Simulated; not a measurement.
**CH6ClGa (built from SMILES C.[Cl][GaH2]): a barrier at many levels of theory**

How high is the barrier of this step (Ga1–C6 formed, Cl2–H5 formed, Ga1–Cl2 broken, H5–C6 broken), and how far do cheaper methods land from CCSD(T)?

Program: an electronic-structure code, Gaussian basis. Level of theory: single points in def2-TZVPP on PBE0-D4/def2-TZVP structures. These are calculated values, not measurements.

Levels: SPW92, PBE-D4, BLYP-D4, r2SCAN-D4, B97M-V, PBE0-D4, B3LYP-D4, r2SCAN0-D4, BHLYP-D4, CAM-B3LYP-D4, wB97X-V, wB97M-V, B2PLYP, PBE-QIDH, RPA on PBE, Hartree-Fock, MP2, CCSD, CCSD(T). The reference is CCSD(T) at the basis limit, from triple and quadruple zeta. Zero-point energies come from PBE0-D4 vibrations.

Cores are frozen in the correlated methods. Filled d shells of the heavier atoms are correlated. B3LYP uses VWN-RPA correlation. B2PLYP carries no dispersion term here.

22 further runs of the same task are left out: 22 set aside as unsound or not needed.

**1. Start, saddle and end, as given**

Charge 0, multiplicity 1. The folders r, ts and p hold the start, the saddle and the end; their coordinates stand in the first inputs.

```
   pair  r (Å)  ts (Å)  p (Å)
 Ga1–C6  3.079   2.096  1.979
 Cl2–H5  3.066   1.470  1.283
Ga1–Cl2  2.156   2.531  2.803
  H5–C6  1.092   1.571  2.956
```

**2. wB97M-V/def2-TZVPP**

The input, r/in.yaml:

```yaml
crystal:
  periodic: [false, false, false]
  atoms:
    - {symbol: Ga, position_ang: [-1.500541, -0.498828, -0.607821]}
    - {symbol: Cl, position_ang: [-1.955092, -1.707933, 1.118875]}
    - {symbol: H, position_ang: [-0.701037, -1.220438, -1.730290]}
    - {symbol: H, position_ang: [-2.117955, 0.929939, -0.589649]}
    - {symbol: H, position_ang: [0.719476, -0.213807, 0.997649]}
    - {symbol: C, position_ang: [1.250350, 0.493160, 0.355842]}
    - {symbol: H, position_ang: [1.805824, -0.046269, -0.409534]}
    - {symbol: H, position_ang: [0.560077, 1.199602, -0.112774]}
    - {symbol: H, position_ang: [1.938898, 1.064574, 0.977803]}
basis:
  gaussian: {orbitals: def2-TZVPP}
hamiltonian: {xc: {name: wB97M-V}}
```

The input, ts/in.yaml:

```yaml
crystal:
  periodic: [false, false, false]
  atoms:
    - {symbol: Ga, position_ang: [-0.964561, -0.053197, -0.638478]}
    - {symbol: Cl, position_ang: [-0.975895, -1.549680, 1.402565]}
    - {symbol: H, position_ang: [-0.894029, -1.041855, -1.838524]}
    - {symbol: H, position_ang: [-2.017003, 1.046716, -0.314657]}
    - {symbol: H, position_ang: [0.045883, -0.625500, 0.890078]}
    - {symbol: C, position_ang: [0.932888, 0.416011, 0.118141]}
    - {symbol: H, position_ang: [1.739394, -0.317440, 0.060732]}
    - {symbol: H, position_ang: [1.108434, 1.116819, -0.710496]}
    - {symbol: H, position_ang: [1.024890, 1.008128, 1.030737]}
basis:
  gaussian: {orbitals: def2-TZVPP}
hamiltonian: {xc: {name: wB97M-V}}
```

The input, p/in.yaml:

```yaml
crystal:
  periodic: [false, false, false]
  atoms:
    - {symbol: Ga, position_ang: [-0.821754, 0.116592, -0.768466]}
    - {symbol: Cl, position_ang: [-1.161762, -1.620332, 1.404579]}
    - {symbol: H, position_ang: [-0.975532, -1.016430, -1.849825]}
    - {symbol: H, position_ang: [-2.065395, 1.007065, -0.398503]}
    - {symbol: H, position_ang: [0.022227, -1.363882, 1.825744]}
    - {symbol: C, position_ang: [0.980296, 0.631413, -0.134086]}
    - {symbol: H, position_ang: [1.664615, -0.219970, -0.109025]}
    - {symbol: H, position_ang: [1.409367, 1.365869, -0.822766]}
    - {symbol: H, position_ang: [0.947936, 1.099674, 0.852447]}
basis:
  gaussian: {orbitals: def2-TZVPP}
hamiltonian: {xc: {name: wB97M-V}}
```

No record of the launch command was kept for these runs.

After this run come: CCSD(T)/def2-TZVPP; MP2/def2-QZVPP; Vibrations of the start structure; Vibrations of the end structure.

Q: Predict the outcome of this session. Wanted: barrier, CCSD(T)/CBS; reverse barrier, CCSD(T)/CBS; step energy, CCSD(T)/CBS; barrier with zero-point energy; step energy with zero-point energy; imaginary mode at the saddle; largest T1 diagnostic.

**Answer**, as computed:

```
                          quantity          value
              barrier, CCSD(T)/CBS   182.1 kJ/mol
      reverse barrier, CCSD(T)/CBS    47.1 kJ/mol
          step energy, CCSD(T)/CBS  +135.0 kJ/mol
    barrier with zero-point energy   170.2 kJ/mol
step energy with zero-point energy  +126.4 kJ/mol
      imaginary mode at the saddle      793i cm⁻¹
             largest T1 diagnostic          0.012
```

In words: wB97M-V is the best functional here (+2.2 kJ/mol from CCSD(T)/CBS); SPW92 is the worst (-59.7 kJ/mol). Mean unsigned error by rung: LDA 59.7, GGA 17.7, meta-GGA 10.5, hybrid 10.8, range-separated hybrid 4.8, double hybrid 4.3 kJ/mol. PBE-D4 gives a barrier 27.7 kJ/mol too low, outside chemical accuracy (1 kcal/mol, 4.2 kJ/mol). The barrier rises with the share of exact exchange, from BLYP-D4 through B3LYP-D4 to BHLYP-D4 (-7.6, +2.8, +22.3 kJ/mol). Hartree-Fock, with no correlation, is off by +72.6 kJ/mol. Zero-point motion lowers the barrier by 11.9 kJ/mol.

Time and hardware: 136 of the runs behind this (inputs of 2 to 9 atoms) took 0.45 s to 6.9 min of wall time each (median 6.6 s), on 4 threads (processor not recorded). For example: BLYP-D4/def2-TZVPP (7 runs, 2 to 9 atoms), 0.61 to 7.5 s each; BHLYP-D4/def2-TZVPP (7 runs, 2 to 9 atoms), 0.55 to 9.6 s each; r2SCAN-D4/def2-TZVPP (7 runs, 2 to 9 atoms), 1.2 to 11 s each; B97M-V/def2-TZVPP (7 runs, 2 to 9 atoms), 1 to 20 s each; CCSD(T)/def2-TZVPP (7 runs, 2 to 9 atoms), 1.3 s to 1.8 min each; PBE0-D4/def2-TZVP (2 runs, 9 atoms), 2.5 to 6 min each. This isn't a like-for-like benchmark. The program was a development build.
